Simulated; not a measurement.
# LuSc2N3: one candidate of a structure search, part 3 of 3

Where does this trial cell of LuSc2N3 go when cell and atoms are let free?

DFT PBE, scalar-relativistic, plane waves, PAW. Earlier steps stand in the parts before.

### Step 6. Full relaxation

The end of the coarse run is made exact in the group found at a tolerance of 0.06 Å and reduced to its primitive cell.

input.yaml

```yaml
crystal:
  lattice:
    - [3.2611255372, 0.0, 0.0]
    - [0.0, 3.2611255372, 0.0]
    - [0.0, 0.0, 8.6755890418]
  atoms:
    - { symbol: Lu, position: [0.0, 0.0, 0.2725660209] }
    - { symbol: Sc, position: [0.5, 0.5, 0.6071482846] }
    - { symbol: Sc, position: [0.5, 0.5, 0.9425648626] }
    - { symbol: "N", position: [0.5, 0.0, 0.7560781301] }
    - { symbol: "N", position: [0.0, 0.5, 0.7560781301] }
    - { symbol: "N", position: [0.0, 0.0, 0.0424814416] }
basis:
  ecutwfc: 420
kpoints:
  mp_grid: { grid: [12, 12, 6] }
hamiltonian:
  xc: pbe
scf:
  occupations: { method: gaussian, width: 0.1 }
output:
  forces: true
  stress: true
  eigenvalues: true
  write_density: true
  write_potential: true
  elf: true
  volumetric_format: npy
relax:
  adjacent_minimum: "off"
  f_tol: 0.01
  max_steps: 80
  cell: { stress_tol: 0.05 }
```

Run with:

```console
$ dft run input.yaml --threads 1 --pin off --max-ram 2560MiB --backend cpu --events-out ev --progress --plain --runs-dir out
```

Log:

```text
Warning: RAYON_NUM_THREADS=1 ignored (pool sized by the plan → 1); use --threads N
[... 10 set-up lines as earlier in the session ...]
Crystal: 6 atoms, lattice volume = 92.264 Å³
Basis set: ecut = 420 eV, 1837 PW (Γ), exchange–correlation on 48×48×120 points (8 copies of the dense FFT grid, shifted against one another)
Bands: 38, of which v1, the nominal top of the filled ones, is band 31 counted from 1 (30 counted from 0)
[... 2 set-up lines as earlier in the session ...]
k-points: 112 of 864 (time reversal used)
[... 10 set-up lines as earlier in the session ...]
SCF iter   1: F=—  HF=-20158.150534 eV  |F-HF|=—  |Δ(HF+E_count)|=         —  Δρ=1.04e-2  dr2=5.93e-1  ethr=1.77e-3  ⟨swp⟩=6.6  Hψ=19133  notcnv=0
preconditioner: auto → Kerker (q_TF=auto, 2.553 Å⁻¹)  [metal: Δε(μ)=0.008 eV  Ē_g=14.262 eV  σ=0.100 eV  W_gap=0.05  n_scr=26 (ndim 8)  ℏωp=28.9 eV  f_vac=0.000  D(μ)=3.16/eV (n_scr^D=26)]
SCF iter   2: F=—  HF=-20158.119873 eV  |F-HF|=—  |Δ(HF+E_count)|=   3.07e-2  Δρ=5.74e-3  dr2=2.18e-1  ethr=9.56e-4  ⟨swp⟩=2.6  Hψ=7170  notcnv=0  defer=38
SCF iter   3: F=—  HF=-20158.099948 eV  |F-HF|=—  |Δ(HF+E_count)|=   1.99e-2  Δρ=2.33e-3  dr2=2.23e-2  ethr=3.52e-4  ⟨swp⟩=2.5  Hψ=7141  notcnv=0  defer=47
SCF iter   4: F=—  HF=-20158.095708 eV  |F-HF|=—  |Δ(HF+E_count)|=   4.24e-3  Δρ=1.66e-3  dr2=7.25e-3  ethr=3.60e-5  ⟨swp⟩=2.7  Hψ=8710  notcnv=0  defer=202
SCF iter   5: F=—  HF=-20158.093851 eV  |F-HF|=—  |Δ(HF+E_count)|=   1.86e-3  Δρ=8.62e-4  dr2=7.69e-4  ethr=1.17e-5  ⟨swp⟩=2.1  Hψ=6649  notcnv=0  defer=202
SCF iter   6: F=—  HF=-20158.093739 eV  |F-HF|=—  |Δ(HF+E_count)|=   1.11e-4  Δρ=2.20e-4  dr2=9.23e-5  ethr=1.24e-6  ⟨swp⟩=2.1  Hψ=7227  notcnv=0  defer=202
SCF iter   7: F=—  HF=-20158.093830 eV  |F-HF|=—  |Δ(HF+E_count)|=   9.07e-5  Δρ=9.81e-5  dr2=3.01e-5  ethr=1.49e-7  ⟨swp⟩=2.1  Hψ=7191  notcnv=0  defer=202
SCF iter   8: F=—  HF=-20158.093828 eV  |F-HF|=—  |Δ(HF+E_count)|=   2.39e-6  Δρ=3.82e-5  dr2=3.09e-6  ethr=4.86e-8  ⟨swp⟩=1.9  Hψ=5278  notcnv=0  defer=202
SCF iter   9: F=—  HF=-20158.093828 eV  |F-HF|=—  |Δ(HF+E_count)|=   8.17e-8  Δρ=1.90e-5  dr2=3.24e-7  ethr=4.99e-9  ⟨swp⟩=2.2  Hψ=7489  notcnv=0  defer=202
SCF iter  10: F=-20158.093828 eV  HF=-20158.093828 eV  |F-HF|=8.89e-9  |Δ(HF+E_count)|=   5.81e-8  Δρ=3.95e-6  dr2=2.08e-8  ethr=1.61e-10  ⟨swp⟩=19.9  Hψ=45335  notcnv=0
SCF 1 converged in 10 iterations: F = -20158.093828 eV  dr2 = 2.08e-8
  Residual-converged pass: ⟨swp⟩=1.0  Hψ=4706  notcnv=0  max |occ|·‖R‖ = 7.0e-9 eV (tolerance 1.0e-8 eV)  dr2=2.08e-8  dr2_onsite=1.16e-8  max |Δocc| = 3.2e-11
relax step   1: F+E_penalty+E_count = -20158.09382778 eV  Δ(F+E_penalty+E_count) = +0.000e0 eV  max|allowed force component| = 1.230e-1 eV/Å  Δτ_max = 0.0000 Å  P = -0.043 GPa  Ω = 92.264 Å³  (10 SCF iters, dr2 threshold 1.00e-7 eV, accepted)
Crystal: 6 atoms, lattice volume = 95.642 Å³
Basis set: ecut = 420 eV, 1901 PW (Γ), exchange–correlation on 48×48×120 points (8 copies of the dense FFT grid, shifted against one another)
[... 2 set-up lines as earlier in the session ...]
SCF iter   1: F=—  HF=-20158.296061 eV  |F-HF|=—  |Δ(HF+E_count)|=         —  Δρ=2.71e-2  dr2=2.47e0  ethr=3.10e-3  ⟨swp⟩=14.8  Hψ=27315  notcnv=0
preconditioner: auto → Kerker (q_TF=auto, 2.538 Å⁻¹)  [metal: Δε(μ)=0.018 eV  Ē_g=14.423 eV  σ=0.100 eV  W_gap=0.10  n_scr=26 (ndim 8)  ℏωp=28.4 eV  f_vac=0.000  D(μ)=2.23/eV (n_scr^D=16)]
SCF iter   2: F=—  HF=-20158.128918 eV  |F-HF|=—  |Δ(HF+E_count)|=   1.67e-1  Δρ=1.30e-2  dr2=7.99e-1  ethr=3.10e-3  ⟨swp⟩=3.0  Hψ=7158  notcnv=0  defer=127
SCF iter   3: F=—  HF=-20158.120823 eV  |F-HF|=—  |Δ(HF+E_count)|=   8.10e-3  Δρ=6.89e-3  dr2=1.30e-1  ethr=1.29e-3  ⟨swp⟩=4.0  Hψ=7713  notcnv=0  defer=224
SCF iter   4: F=—  HF=-20158.043591 eV  |F-HF|=—  |Δ(HF+E_count)|=   7.72e-2  Δρ=4.11e-3  dr2=4.38e-2  ethr=2.09e-4  ⟨swp⟩=3.2  Hψ=10890  notcnv=0  defer=220
SCF iter   5: F=—  HF=-20158.037876 eV  |F-HF|=—  |Δ(HF+E_count)|=   5.71e-3  Δρ=1.61e-3  dr2=1.26e-2  ethr=7.06e-5  ⟨swp⟩=2.1  Hψ=7211  notcnv=0  defer=220
SCF iter   6: F=—  HF=-20158.036419 eV  |F-HF|=—  |Δ(HF+E_count)|=   1.46e-3  Δρ=7.22e-4  dr2=1.02e-3  ethr=2.03e-5  ⟨swp⟩=2.1  Hψ=6651  notcnv=0  defer=220
SCF iter   7: F=—  HF=-20158.036425 eV  |F-HF|=—  |Δ(HF+E_count)|=   6.10e-6  Δρ=2.92e-4  dr2=3.62e-4  ethr=1.65e-6  ⟨swp⟩=2.4  Hψ=7645  notcnv=0  defer=220
SCF iter   8: F=—  HF=-20158.036340 eV  |F-HF|=—  |Δ(HF+E_count)|=   8.52e-5  Δρ=1.26e-4  dr2=2.07e-5  ethr=5.85e-7  ⟨swp⟩=3.0  Hψ=9615  notcnv=0  defer=220
SCF iter   9: F=—  HF=-20158.036338 eV  |F-HF|=—  |Δ(HF+E_count)|=   2.14e-6  Δρ=3.76e-5  dr2=2.49e-6  ethr=3.34e-8  ⟨swp⟩=2.6  Hψ=8635  notcnv=0  defer=217
SCF iter  10: F=-20158.036337 eV  HF=-20158.036337 eV  |F-HF|=2.49e-7  |Δ(HF+E_count)|=   6.92e-7  Δρ=2.18e-5  dr2=3.94e-7  ethr=9.68e-10  ⟨swp⟩=24.1  Hψ=60289  notcnv=0
SCF 2 converged in 10 iterations: F = -20158.036337 eV  dr2 = 3.94e-7
relax step   2: F+E_penalty+E_count = -20158.03633700 eV  Δ(F+E_penalty+E_count) = +5.749e-2 eV  max|allowed force component| = 5.454e-1 eV/Å  Δτ_max = 0.1552 Å  P = -0.598 GPa  Ω = 95.642 Å³  energy of the carried Pulay correction = -6.578e-3 eV  (10 SCF iters, dr2 threshold 6.00e-7 eV, rejected (line search))
Crystal: 6 atoms, lattice volume = 92.968 Å³
iter 1 solved again at ethr=2.54e-3 eV; its pass at ethr=3.10e-3 eV (dr2=1.58e0 eV) is discarded
SCF iter   1: F=—  HF=-20158.253923 eV  |F-HF|=—  |Δ(HF+E_count)|=         —  Δρ=2.27e-2  dr2=1.58e0  ethr=2.54e-3  ⟨swp⟩=1.2  Hψ=31087  notcnv=0
preconditioner: auto → Kerker (q_TF=auto, 2.550 Å⁻¹)  [metal: Δε(μ)=0.005 eV  Ē_g=14.130 eV  σ=0.100 eV  W_gap=0.03  n_scr=26 (ndim 8)  ℏωp=28.8 eV  f_vac=0.000  D(μ)=2.96/eV (n_scr^D=18)]
SCF iter   2: F=—  HF=-20158.144729 eV  |F-HF|=—  |Δ(HF+E_count)|=   1.09e-1  Δρ=1.03e-2  dr2=4.73e-1  ethr=2.54e-3  ⟨swp⟩=3.1  Hψ=7811  notcnv=0
SCF iter   3: F=—  HF=-20158.114659 eV  |F-HF|=—  |Δ(HF+E_count)|=   3.01e-2  Δρ=3.82e-3  dr2=5.44e-2  ethr=7.63e-4  ⟨swp⟩=3.5  Hψ=8616  notcnv=0  defer=156
SCF iter   4: F=—  HF=-20158.101414 eV  |F-HF|=—  |Δ(HF+E_count)|=   1.32e-2  Δρ=3.04e-3  dr2=2.41e-2  ethr=8.77e-5  ⟨swp⟩=2.9  Hψ=9068  notcnv=0  defer=172
SCF iter   5: F=—  HF=-20158.096808 eV  |F-HF|=—  |Δ(HF+E_count)|=   4.61e-3  Δρ=9.35e-4  dr2=2.66e-3  ethr=3.89e-5  ⟨swp⟩=2.1  Hψ=7163  notcnv=0  defer=171
SCF iter   6: F=—  HF=-20158.096484 eV  |F-HF|=—  |Δ(HF+E_count)|=   3.24e-4  Δρ=5.21e-4  dr2=7.56e-4  ethr=4.28e-6  ⟨swp⟩=2.0  Hψ=6674  notcnv=0  defer=171
SCF iter   7: F=—  HF=-20158.096410 eV  |F-HF|=—  |Δ(HF+E_count)|=   7.35e-5  Δρ=1.56e-4  dr2=4.10e-5  ethr=1.22e-6  ⟨swp⟩=2.0  Hψ=7508  notcnv=0  defer=171
SCF iter   8: F=—  HF=-20158.096475 eV  |F-HF|=—  |Δ(HF+E_count)|=   6.48e-5  Δρ=7.25e-5  dr2=7.65e-6  ethr=6.61e-8  ⟨swp⟩=2.3  Hψ=7535  notcnv=0  defer=171
SCF iter   9: F=—  HF=-20158.096474 eV  |F-HF|=—  |Δ(HF+E_count)|=   1.41e-6  Δρ=2.32e-5  dr2=6.79e-7  ethr=1.23e-8  ⟨swp⟩=2.0  Hψ=7441  notcnv=0  defer=171
SCF iter  10: F=—  HF=-20158.096473 eV  |F-HF|=—  |Δ(HF+E_count)|=   7.52e-7  Δρ=1.13e-5  dr2=1.19e-7  ethr=1.10e-9  ⟨swp⟩=2.3  Hψ=7582  notcnv=0  defer=178
SCF iter  11: F=—  HF=-20158.096473 eV  |F-HF|=—  |Δ(HF+E_count)|=  5.13e-10  Δρ=2.96e-6  dr2=1.77e-8  ethr=1.92e-10  ⟨swp⟩=2.2  Hψ=7378  notcnv=0  defer=178
SCF iter  12: F=—  HF=-20158.096473 eV  |F-HF|=—  |Δ(HF+E_count)|=  1.56e-10  Δρ=3.21e-6  dr2=1.10e-8  ethr=2.86e-11  ⟨swp⟩=3.0  Hψ=9766  notcnv=0  defer=178
SCF iter  13: F=—  HF=-20158.096473 eV  |F-HF|=—  |Δ(HF+E_count)|=   1.40e-9  Δρ=1.25e-6  dr2=1.33e-9  ethr=1.77e-11  ⟨swp⟩=2.8  Hψ=7511  notcnv=0  defer=178
SCF iter  14: F=—  HF=-20158.096473 eV  |F-HF|=—  |Δ(HF+E_count)|=  4.00e-11  Δρ=3.71e-7  dr2=1.93e-10  ethr=2.14e-12  ⟨swp⟩=2.3  Hψ=7264  notcnv=0  defer=178
SCF iter  15: F=-20158.096473 eV  HF=-20158.096473 eV  |F-HF|=2.91e-11  |Δ(HF+E_count)|=  6.55e-11  Δρ=1.47e-7  dr2=3.52e-11  ethr=1.00e-12  ⟨swp⟩=17.7  Hψ=37372  notcnv=0
SCF 3 converged in 15 iterations: F = -20158.096473 eV  dr2 = 3.52e-11
relax step   3: F+E_penalty+E_count = -20158.09647292 eV  Δ(F+E_penalty+E_count) = -2.645e-3 eV  max|allowed force component| = 6.276e-2 eV/Å  Δτ_max = 0.0335 Å  P = -0.225 GPa  Ω = 92.968 Å³  energy of the carried Pulay correction = -1.390e-3 eV  (15 SCF iters, accepted)
[... 10 lines left out ...]
relax step   4: F+E_penalty+E_count = -20158.09681900 eV  Δ(F+E_penalty+E_count) = -3.461e-4 eV  max|allowed force component| = 6.298e-2 eV/Å  Δτ_max = 0.0011 Å  P = -0.191 GPa  Ω = 92.939 Å³  energy of the carried Pulay correction = -1.333e-3 eV  (6 SCF iters, dr2 threshold 6.00e-7 eV, accepted)
[... 13 lines left out ...]
relax step   5: F+E_penalty+E_count = -20158.09897959 eV  Δ(F+E_penalty+E_count) = -2.161e-3 eV  max|allowed force component| = 5.407e-2 eV/Å  Δτ_max = 0.0088 Å  P = +0.141 GPa  Ω = 92.555 Å³  energy of the carried Pulay correction = -5.749e-4 eV  (8 SCF iters, dr2 threshold 4.90e-7 eV, accepted)
[... 12 lines left out ...]
relax step   6: F+E_penalty+E_count = -20158.09910293 eV  Δ(F+E_penalty+E_count) = -1.233e-4 eV  max|allowed force component| = 2.925e-2 eV/Å  Δτ_max = 0.0026 Å  P = +0.026 GPa  Ω = 92.556 Å³  energy of the carried Pulay correction = -5.768e-4 eV  (8 SCF iters, dr2 threshold 1.83e-7 eV, accepted)
[... 11 lines left out ...]
relax step   7: F+E_penalty+E_count = -20158.09915124 eV  Δ(F+E_penalty+E_count) = -4.831e-5 eV  max|allowed force component| = 2.819e-3 eV/Å  Δτ_max = 0.0010 Å  P = +0.011 GPa  Ω = 92.543 Å³  energy of the carried Pulay correction = -5.519e-4 eV  (7 SCF iters, dr2 threshold 5.35e-8 eV, accepted)
[... 11 lines left out ...]
relax step   8: F+E_penalty+E_count = -20158.10017172 eV  Δ(F+E_penalty+E_count) = -1.020e-3 eV  max|allowed force component| = 2.859e-3 eV/Å  Δτ_max = 0.0000 Å  P = +0.025 GPa  Ω = 92.543 Å³  stress off target by 1.06e-1 GPa  SCF on the basis re-selected at this cell (its energy is not comparable with the rows above)  (7 SCF iters)
[... 13 lines left out ...]
relax step   9: F+E_penalty+E_count = -20158.10012508 eV  Δ(F+E_penalty+E_count) = +4.664e-5 eV  max|allowed force component| = 1.533e-3 eV/Å  Δτ_max = 0.0018 Å  P = +0.005 GPa  Ω = 92.574 Å³  energy of the carried Pulay correction = -7.663e-5 eV  (8 SCF iters, dr2 threshold 2.79e-8 eV, accepted)
iter 1 solved again at ethr=1.14e-7 eV; its pass at ethr=3.10e-3 eV (dr2=7.08e-5 eV) is discarded
SCF iter   1: F=—  HF=-20158.100131 eV  |F-HF|=—  |Δ(HF+E_count)|=         —  Δρ=5.33e-6  dr2=8.30e-9  ethr=1.14e-7  ⟨swp⟩=4.4  Hψ=35781  notcnv=0
eigensolver tolerance schedule: the retry pair's looser diagonalisation over-reported the residual by 8529.90 of it (diagonalisation noise at 0.46 of the residual, at the tolerance the schedule requests for it); recorded, not acted on — ethr = c·dr2/N_el stays at c = 1.0e-1
preconditioner: auto → Kerker (q_TF=auto, 2.552 Å⁻¹)  [metal: Δε(μ)=0.005 eV  Ē_g=14.254 eV  σ=0.100 eV  W_gap=0.03  n_scr=26 (ndim 8)  ℏωp=28.9 eV  f_vac=0.000  D(μ)=1.93/eV (n_scr^D=8)]
SCF iter   2: F=—  HF=-20158.100186 eV  |F-HF|=—  |Δ(HF+E_count)|=   5.46e-5  Δρ=3.10e-6  dr2=2.52e-9  ethr=1.34e-11  ⟨swp⟩=4.3  Hψ=14988  notcnv=0
SCF iter   3: F=—  HF=-20158.100186 eV  |F-HF|=—  |Δ(HF+E_count)|=   2.05e-9  Δρ=1.80e-6  dr2=8.99e-10  ethr=4.06e-12  ⟨swp⟩=2.5  Hψ=7589  notcnv=0
SCF iter   4: F=—  HF=-20158.100186 eV  |F-HF|=—  |Δ(HF+E_count)|=   1.44e-9  Δρ=6.22e-7  dr2=4.84e-10  ethr=1.45e-12  ⟨swp⟩=3.1  Hψ=8515  notcnv=0
SCF iter   5: F=—  HF=-20158.100186 eV  |F-HF|=—  |Δ(HF+E_count)|=  2.87e-10  Δρ=3.51e-7  dr2=1.84e-10  ethr=1.00e-12  ⟨swp⟩=3.0  Hψ=8749  notcnv=0
SCF iter   6: F=-20158.100186 eV  HF=-20158.100186 eV  |F-HF|=2.18e-11  |Δ(HF+E_count)|=    0.00e0  Δρ=1.83e-7  dr2=4.06e-11  ethr=1.00e-12  ⟨swp⟩=8.9  Hψ=30768  notcnv=0
SCF 10 converged in 6 iterations: F = -20158.100186 eV  dr2 = 4.06e-11
relax step  10: F+E_penalty+E_count = -20158.10018609 eV  Δ(F+E_penalty+E_count) = -6.100e-5 eV  max|allowed force component| = 1.582e-3 eV/Å  Δτ_max = 0.0000 Å  P = +0.006 GPa  Ω = 92.574 Å³  stress off target by 1.99e-2 GPa  SCF on the basis re-selected at this cell (its energy is not comparable with the rows above)  (6 SCF iters)
basis re-selected at this cell: Δ(F+E_penalty+E_count) = -6.100e-5 eV, ΔP = +0.000 GPa vs the last step (what re-selecting the basis moved, of the pressure what is left beyond the Pulay correction that the steps carried, after the strain that the cell walked since its last selection, with what the two solves' SCF thresholds leave and, on support functions, any second-order correction that the steps lacked; it is no measure of the basis error at this ecutwfc). This SCF's stress stands 1.99e-2 GPa from its target on what of the cell is left free (relax.cell.stress_tol is 5.00e-2 GPa) and its largest allowed force component is 1.58e-3 eV/Å (relax.f_tol is 1.00e-2 eV/Å): within both
SCF converged after 6 iterations
Free energy (F): -20158.100186 eV
Harris-Foulkes:  -20158.100186 eV  (|F-HF|=2.18e-11)
Internal energy: -20158.090554 eV  (E = F + TS)
E sigma→0 (E₀):  -20158.095370 eV
Entropy (-TS):   -0.009632 eV (-1.605 meV/atom)
Fermi energy:    10.877625 eV
--- Per-component energies (eV) ---
  E_band       = -303.220700
  E_kinetic    = 1328.757261
  E_local      = -9629.951969  (includes V_loc(G=0)·N_el)
  E_nonlocal   = 876.195196
  E_hartree    = 3901.428708
  E_xc         = -608.410880
  E_vxc        = -747.459583  (∫ρ·V_xc dr)
  E_paw        = -9663.804307  (= ΣΔE_a)
  E_vpaw       = 66.380636  (= ΣTr[D̂ρ^β])
  E_aug_tail   = 0.000334  (compensation charges beyond the density's cutoff)
  E_ewald      = -6362.304899
  E_smearing   = -0.009632  (= −TS)
  E_closure    = -0.000000  (closes the sum)
  Σ components = -20158.100186   (vs F -20158.100186, Δ=0.00e0)
--- Forces (eV/Å), atoms counted from 1 ---
  atom   1  Lu     0.00000000    -0.00000000     0.00158064
  atom   2  Sc    -0.00000000    -0.00000000     0.00055133
  atom   3  Sc     0.00000000    -0.00000000     0.00051518
  atom   4  N      0.00000000    -0.00000000    -0.00141504
  atom   5  N     -0.00000000     0.00000000    -0.00141504
  atom   6  N     -0.00000000     0.00000000     0.00017587
  max |Σ_I F_I| component: 7.07e-6 eV/Å
--- Stress (GPa, compression-positive) ---
       -0.001522      -0.000000      -0.000000
       -0.000000      -0.001522      -0.000000
       -0.000000      -0.000000       0.019857
  P = ⅓ Tr σ = 0.0056 GPa (0.056 kbar)
--- Band table (eV; the first three rows and the last of 112) ---
  k-point 0: bands = ["-44.7365", "-37.8607", "-37.8075", "-16.8577", "-16.4319", "-16.4135", "-16.4135", "-16.2986", "-16.2986", "-15.4482", "-15.3582", "-15.3582", "-4.4654", "-1.6571", "-0.2856", "5.7098", "6.3874", "6.3874", "6.4368", "6.4991", "6.5059", "6.5059", "6.5106", "6.5433", "6.5433", "7.2330", "8.2660", "9.2137", "10.0660", "10.0660", "10.5813", "11.3806", "12.3181", "12.3181", "13.1709", "13.4400", "14.6925", "14.7688"]
  k-point 1: bands = ["-44.7365", "-37.8607", "-37.8075", "-16.8587", "-16.4302", "-16.4135", "-16.4135", "-16.2986", "-16.2986", "-15.4489", "-15.3582", "-15.3582", "-4.4638", "-1.6616", "-0.2856", "5.7801", "6.3875", "6.3875", "6.4369", "6.4990", "6.5078", "6.5078", "6.5106", "6.5411", "6.5411", "7.1381", "8.2642", "9.2108", "10.0661", "10.0661", "10.5851", "11.3956", "12.3246", "12.3246", "13.1607", "13.4092", "14.7696", "14.8259"]
  k-point 2: bands = ["-44.7365", "-37.8607", "-37.8075", "-16.8607", "-16.4269", "-16.4134", "-16.4134", "-16.2986", "-16.2986", "-15.4503", "-15.3582", "-15.3582", "-4.4605", "-1.6706", "-0.2857", "5.9582", "6.3876", "6.3876", "6.4371", "6.4990", "6.5106", "6.5124", "6.5124", "6.5357", "6.5357", "6.9115", "8.2609", "9.2106", "10.0660", "10.0660", "10.5831", "11.4265", "12.3376", "12.3376", "13.1618", "13.3477", "14.7713", "14.8222"]
  k-point 111: bands = ["-44.6906", "-37.8136", "-37.7569", "-16.7136", "-16.7136", "-16.7095", "-16.5148", "-16.5148", "-16.3545", "-15.7746", "-15.7746", "-15.3466", "-2.2119", "-2.2119", "-1.0924", "5.0452", "5.2625", "6.3796", "6.3796", "6.4636", "6.4636", "6.4644", "6.5143", "6.5361", "8.0240", "8.0240", "8.4953", "8.4953", "9.3958", "9.8189", "11.9389", "12.0033", "12.0033", "12.0729", "14.0471", "14.4009", "15.2546", "15.2546"]
--- Relaxed structure (8 steps of the walk, 7 accepted, 2 SCFs on fresh bases) ---
  F+E_penalty+E_count = -20158.10018609 eV   max|allowed force component| = 1.582e-3 eV/Å   (the final SCF, on the basis selected at the relaxed cell)
  cell:  # Å, volume = 92.5737 Å³
    - [3.2460581473880477, 0.0, -4.767500942866168e-32]
    - [0.0, 3.2460581473880477, 0.0]
    - [-1.2683007282268966e-31, 0.0, 8.785675442819796]
  atoms:
    - { symbol: Lu, position: [1.341829156189723e-32, 0.0, 0.26766464683371877] }
    - { symbol: Sc, position: [0.49999999999999994, 0.49999999999999994, 0.6098749923190316] }
    - { symbol: Sc, position: [0.49999999999999994, 0.49999999999999994, 0.943388987470099] }
    - { symbol: N, position: [0.49999999999999994, 0.0, 0.7579616085792049] }
    - { symbol: N, position: [-5.849125076587143e-33, 0.49999999999999994, 0.7579616085792049] }
    - { symbol: N, position: [7.01058365300664e-33, 0.0, 0.04006502611874123] }
```

Wall time 11 min (1 thread of Arm Neoverse V1, shared host); peak memory 0.57 GiB.

The steps of the relaxation:

| step | E - E(step 1) (eV/cell) | largest force component (eV/Å) | pressure (GPa) | volume (Å³) |
| --- | --- | --- | --- | --- |
| 1 | 0.0000 | 0.1230 | -0.04 | 92.26 |
| 2 | 0.0575 | 0.5454 | -0.60 | 95.64 |
| 3 | -0.0026 | 0.0628 | -0.22 | 92.97 |
| 4 | -0.0030 | 0.0630 | -0.19 | 92.94 |
| 5 | -0.0052 | 0.0541 | 0.14 | 92.55 |
| 6 | -0.0053 | 0.0293 | 0.03 | 92.56 |
| 7 | -0.0053 | 0.0028 | 0.01 | 92.54 |
| 8 | -0.0063 | 0.0029 | 0.03 | 92.54 |
| 9 | -0.0063 | 0.0015 | 0.01 | 92.57 |
| 10 | -0.0064 | 0.0016 | 0.01 | 92.57 |

Step 1 is the start. Steps 8, 10 each repeat the geometry before them on a plane-wave basis chosen anew, so the energy can jump there without any move. Step 2 was tried and not accepted.

|  | before | after | change |
| --- | --- | --- | --- |
| a (Å) | 3.261 | 3.246 | -0.5 % |
| b (Å) | 3.261 | 3.246 | -0.5 % |
| c (Å) | 8.676 | 8.786 | +1.3 % |
| volume (Å³/atom) | 15.38 | 15.43 | +0.3 % |
| shortest distance (Å) | 1.996 | 2.000 | +0.2 % |
| space group (0.01 Å) | P4mm | P4mm | same |

The run keeps the 8 symmetry operations of the start, so it could not have lowered the symmetry.

Density in a lattice plane of the grid's cell (edges 3.25 and 8.79 Å, at 0.000 of the third edge), which holds Lu and N.

Ten even steps from ' ' (0.04 e/Å³) to '@' (40.75 e/Å³):
```
                
                
                
                
                
                
                
                
                
                
                
                
                
##::          ::
@@--          --
..              
                
                
                
                
```
Columns run along the first of these edges and rows up along the second, over one cell in 8 and 20 even steps from the bottom left corner. Atoms in the plane (fractional): Lu at (0.00, 0.27), N at (0.50, 0.76), N at (0.00, 0.04).

ELF in the same plane.

Ten even steps from '0' (0.03) to '9' (0.87):
```
98510158
32124212
00389830
00688860
01650561
01699961
00489840
00133310
11111111
33333333
11245421
21024201
87202027
99601069
99710179
87200027
43211123
89731379
07841487
69830389
```
Columns run along the first of these edges and rows up along the second, over one cell in 8 and 20 even steps from the bottom left corner. Atoms in the plane (fractional): Lu at (0.00, 0.27), N at (0.50, 0.76), N at (0.00, 0.04).

Both are smooth fields of the valence electrons: close to the nuclei they are not physical.

The highest ELF values outside the cores: 0.90 beside N, off the lines to its neighbours, 0.7 Å from N; 0.84 in the shell around N, 0.7 Å from N; 0.81 between the atoms, 2.2 Å from Lu.

### Step 7. Summary of results

What follows sums up all 3 parts. Changes of volume or cell count from the first structure of part 1.

```
                                                              quantity                                                                      value
                                symmetry at the end (tolerance 0.05 Å)                                                  space group P4mm (No. 99)
                                                     conventional cell  a = 3.246 Å, b = 3.246 Å, c = 8.786 Å, α = 90.00°, β = 90.00°, γ = 90.00°
                                                                volume                                                              15.43 Å³/atom
energy over the elements (uncorrected; H, N, O, F and Cl as molecules)                                                              -0.33 eV/atom
                                                       gap on the mesh                                                               none (metal)
```

What this shows: The space group P4mm (No. 99) is kept, and the volume per atom shrinks by 13.7 % from the first guess. A negative formation energy is needed for stability but isn't enough; other structures and compounds were not set against it here. No finished test with a distortion of lower symmetry is shown, so the end may be a saddle point. The runs treat Lu without spin-orbit coupling. Other magnetic orders were not searched.
